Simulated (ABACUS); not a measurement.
## IrRu: equation of state with PBE

The system is IrRu.

```
CELL_PARAMETERS angstrom
2.75769 0.00000 0.00000
0.00000 2.75769 0.00000
0.00000 0.00000 3.89974
ATOMIC_POSITIONS crystal
Ru 0.00000 0.00000 0.00000
Ir 0.50000 0.50000 0.50000
```

The cell was built by a generator and needn't be a form met in nature.

| Property | Result |
| --- | --- |
| Program | ABACUS 3.10.1 |
| Task | equation of state |
| Functional | PBE |
| Potentials or basis | SG15 ONCV 1.2 PBE |
| Cutoff | 1143 eV |
| Density cutoff | 4572 eV |
| Basis | plane waves |
| k mesh | 7 × 7 × 5 |
| Occupations | fermi-dirac, width 0.05 eV |
| Spin | no spin polarisation |

```
Equilibrium volume                        : 14.10 Å³/atom
Bulk modulus at fixed shape and positions : 332 GPa
Pressure derivative of the bulk modulus   : 5.1 (rough: it moves with the points fitted)
```

Energy against volume, from the lowest point:
```csv
volume (Å³/atom),energy (meV/atom)
13.939,0.00
14.532,11.03
15.125,65.25
15.718,152.89
```

All runs of the series together: 15 s on 4 threads of Intel(R) Xeon(R) 6975P-C (Granite Rapids), on a shared host.

Caveat: the cell was scaled at fixed shape and fractional positions, which overstates the stiffness of a crystal with free parameters, most of all of layers and chains. The run has no spin-orbit coupling, so splittings on Ir are missing.
